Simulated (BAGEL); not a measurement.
# PBE0/def2-SVP (density fitting with qzvpp-jkfit) run of CH5FOSi (SMILES C[SiH](O)F)

Aim: the energy change on altering one bond length of CH5FOSi at PBE0/def2-SVP (density fitting with qzvpp-jkfit), from 2 runs. 

The calculation is run with BAGEL 1.2.2.

36 further runs of the same task are left out: 3 that didn't finish, 33 set aside as unsound or not needed.

### Step 1. The molecule

CH5FOSi has 9 atoms, charge 0, and is taken as a singlet. As SMILES, `C[SiH](O)F`. Geometry: relaxed at PBE0-D4/def2-TZVP. This is one conformer, not always the lowest.

Bond lengths: C1–Si2 1.851 Å, Si2–O3 1.634 Å, Si2–F4 1.601 Å, C1–H5 1.093 Å, C1–H6 1.093 Å, C1–H7 1.093 Å, Si2–H8 1.477 Å, O3–H9 0.958 Å. Some angles: C1–Si2–O3 113.2°, C1–Si2–F4 107.2°, O3–Si2–F4 109.7°, C1–Si2–H8 113.7°, O3–Si2–H8 105.4°, F4–Si2–H8 107.6°, Si2–C1–H5 110.5°, Si2–C1–H6 110.6°, Si2–C1–H7 111.4°, Si2–O3–H9 119.0°.

### Step 2. A single-point energy at PBE0/def2-SVP (density fitting with qzvpp-jkfit)

Input file input.json:

```json
{ "bagel": [

{
  "title": "molecule",
  "basis": "svp",
  "df_basis": "qzvpp-jkfit",
  "angstrom": true,
  "geometry": [
    { "atom": "C", "xyz": [   -1.059200,    0.382700,    0.202100 ] },
    { "atom": "Si", "xyz": [    0.598700,   -0.059400,   -0.491700 ] },
    { "atom": "O", "xyz": [    1.699800,   -0.426000,    0.658800 ] },
    { "atom": "F", "xyz": [    0.386100,   -1.319200,   -1.457200 ] },
    { "atom": "H", "xyz": [   -1.759300,    0.624200,   -0.601500 ] },
    { "atom": "H", "xyz": [   -0.982100,    1.251700,    0.860100 ] },
    { "atom": "H", "xyz": [   -1.484000,   -0.445000,    0.776700 ] },
    { "atom": "H", "xyz": [    1.214000,    1.018000,   -1.292600 ] },
    { "atom": "H", "xyz": [    1.474600,   -1.073100,    1.328200 ] }
  ]
},
{
  "title": "ks",
  "xc_func": "pbe0"
},
{
  "title": "print",
  "file": "orbitals.molden",
  "orbitals": true
}

]}
```

Command:

```
BAGEL_NUM_THREADS=1 BAGEL input.json > input.out
```

The log of the run:

```text
* using 1 threads per process

  ===============================================================
  ===============================================================

  *** Geometry ***

  { "atom" : "C", "xyz" : [     -2.001598,      0.723198,      0.381914 ] },
  { "atom" : "Si", "xyz" : [      1.131379,     -0.112250,     -0.929178 ] },
  { "atom" : "O", "xyz" : [      3.212156,     -0.805023,      1.244952 ] },
  { "atom" : "F", "xyz" : [      0.729623,     -2.492927,     -2.753709 ] },
  { "atom" : "H", "xyz" : [     -3.324595,      1.179567,     -1.136670 ] },
  { "atom" : "H", "xyz" : [     -1.855900,      2.365370,      1.625353 ] },
  { "atom" : "H", "xyz" : [     -2.804354,     -0.840928,      1.467750 ] },
  { "atom" : "H", "xyz" : [      2.294128,      1.923741,     -2.442660 ] },
  { "atom" : "H", "xyz" : [      2.786590,     -2.027865,      2.509934 ] },

  Number of auxiliary basis functions:      447

  Since a DF basis is specified, we compute 2- and 3-index integrals:
    o Being stored without compression. Storage requirement is 0.026 GB

  Number of basis functions:       85
  Number of electrons      :       42

    * METHOD: MOLECULE                             0.20

  *** Kohn-Sham DFT ***

    * Removing 16262 points whose weight is below 1.00e-10
    * Grid points: 117892

  === Nuclear Repulsion ===
   183.3301962039

       - DIIS with orbital gradients will be used.

  === KS iteration (pbe0 / svp) ===
      0       -473.02137489          0.12776006           0.35
      1       -409.96066440          0.16530111           0.34
      2       -465.00603564          0.14659637           0.34
      3       -492.85215337          0.08808615           0.34
      4       -502.37482097          0.05527585           0.34
      5       -504.77748082          0.02873065           0.34
      6       -505.12367327          0.01030672           0.35
      7       -505.16101467          0.00648191           0.35
      8       -505.17444049          0.00389737           0.34
      9       -505.18151297          0.00135661           0.34
     10       -505.18244596          0.00025330           0.34
     11       -505.18247670          0.00004378           0.34
     12       -505.18247735          0.00001285           0.34
     13       -505.18247742          0.00000452           0.34
     14       -505.18247742          0.00000269           0.34
     15       -505.18247742          0.00000041           0.34
     16       -505.18247742          0.00000023           0.34
     17       -505.18247742          0.00000007           0.34
     18       -505.18247742          0.00000001           0.34
    * SCF iteration converged.

    * Permanent dipole moment:
           (    0.520323,    -0.069736,    -0.703067) a.u.

    * METHOD: KS                                   7.11

    * METHOD: PRINT                                0.02

  ===============================================================
```

Run time: 7.5 s. Hardware: 1 thread of Arm Neoverse V1, shared host; peak memory 0.47 GiB.

### Step 3. The distorted shape, same level

Input file input.json:

```json
{ "bagel": [

{
  "title": "molecule",
  "basis": "svp",
  "df_basis": "qzvpp-jkfit",
  "angstrom": "true",
  "geometry": [
    { "atom": "C", "xyz": [   -1.389528,    0.492679,   -0.143048 ] },
    { "atom": "Si", "xyz": [    0.268372,    0.050579,   -0.836848 ] },
    { "atom": "O", "xyz": [    1.699800,   -0.426000,    0.658800 ] },
    { "atom": "F", "xyz": [    0.055772,   -1.209221,   -1.802348 ] },
    { "atom": "H", "xyz": [   -2.089628,    0.734179,   -0.946648 ] },
    { "atom": "H", "xyz": [   -1.312428,    1.361679,    0.514952 ] },
    { "atom": "H", "xyz": [   -1.814328,   -0.335021,    0.431552 ] },
    { "atom": "H", "xyz": [    0.883672,    1.127979,   -1.637748 ] },
    { "atom": "H", "xyz": [    1.474600,   -1.073100,    1.328200 ] }
  ]
},
{ "title": "ks", "xc_func": "pbe0" },
{ "title": "print", "file": "orbitals.molden", "orbitals": "true" }

]}
```

Command:

```
BAGEL_NUM_THREADS=1 BAGEL input.json > input.out
```

The log of the run:

```text
* using 1 threads per process

  ===============================================================
  ===============================================================

  *** Geometry ***

  { "atom" : "C", "xyz" : [     -2.625827,      0.931028,     -0.270322 ] },
  { "atom" : "Si", "xyz" : [      0.507150,      0.095580,     -1.581414 ] },
  { "atom" : "O", "xyz" : [      3.212156,     -0.805023,      1.244952 ] },
  { "atom" : "F", "xyz" : [      0.105394,     -2.285097,     -3.405944 ] },
  { "atom" : "H", "xyz" : [     -3.948825,      1.387397,     -1.788905 ] },
  { "atom" : "H", "xyz" : [     -2.480129,      2.573200,      0.973118 ] },
  { "atom" : "H", "xyz" : [     -3.428583,     -0.633098,      0.815515 ] },
  { "atom" : "H", "xyz" : [      1.669898,      2.131571,     -3.094895 ] },
  { "atom" : "H", "xyz" : [      2.786590,     -2.027865,      2.509934 ] },

  Number of auxiliary basis functions:      447

  Since a DF basis is specified, we compute 2- and 3-index integrals:
    o Being stored without compression. Storage requirement is 0.026 GB

  Number of basis functions:       85
  Number of electrons      :       42

    * METHOD: MOLECULE                             0.20

  *** Kohn-Sham DFT ***

    * Removing 15499 points whose weight is below 1.00e-10
    * Grid points: 118655

  === Nuclear Repulsion ===
   170.3619396112

       - DIIS with orbital gradients will be used.

  === KS iteration (pbe0 / svp) ===
      0       -476.44919279          0.11279168           0.35
      1       -413.39326297          0.16021881           0.34
      2       -465.52104264          0.14336562           0.34
      3       -492.92358579          0.08869754           0.34
      4       -502.73454279          0.05752222           0.34
      5       -504.78436136          0.02538888           0.34
      6       -505.03841785          0.01245632           0.34
      7       -505.08632115          0.00770695           0.34
      8       -505.11329358          0.00246499           0.34
      9       -505.11659694          0.00062833           0.34
     10       -505.11680570          0.00009953           0.34
     11       -505.11680917          0.00005032           0.34
     12       -505.11681039          0.00000980           0.34
     13       -505.11681043          0.00000255           0.34
     14       -505.11681044          0.00000054           0.34
     15       -505.11681044          0.00000032           0.34
     16       -505.11681044          0.00000014           0.34
     17       -505.11681044          0.00000004           0.34
     18       -505.11681044          0.00000003           0.34
     19       -505.11681044          0.00000000           0.34
    * SCF iteration converged.

    * Permanent dipole moment:
           (    1.061102,    -0.327443,    -0.160591) a.u.

    * METHOD: KS                                   7.45

    * METHOD: PRINT                                0.02

  ===============================================================
```

It took 7.8 s on 1 thread of Arm Neoverse V1, shared host; peak memory 0.47 GiB.

### Step 4. Results

At PBE0/def2-SVP (density fitting with qzvpp-jkfit):

| quantity | value |
| --- | --- |
| first shape: total energy | -505.18248 Eh |
| first shape: dipole moment | 2.23 D |
| first shape: HOMO energy | -8.77 eV |
| first shape: LUMO energy | 1.36 eV |
| first shape: HOMO–LUMO gap | 10.13 eV |
| distorted shape: total energy | -505.11681 Eh |
| distorted shape: dipole moment | 2.85 D |
| distorted shape: HOMO energy | -7.57 eV |
| distorted shape: LUMO energy | -0.05 eV |
| distorted shape: HOMO–LUMO gap | 7.51 eV |
| energy change with the Si2–O3 bond stretched from 1.634 to 2.124 Å | 1.787 eV |

With the Si2–O3 bond stretched from 1.634 to 2.124 Å the energy rises by 1.79 eV (41 kcal/mol). The first shape isn't relaxed at this level, so the change isn't measured from a minimum.
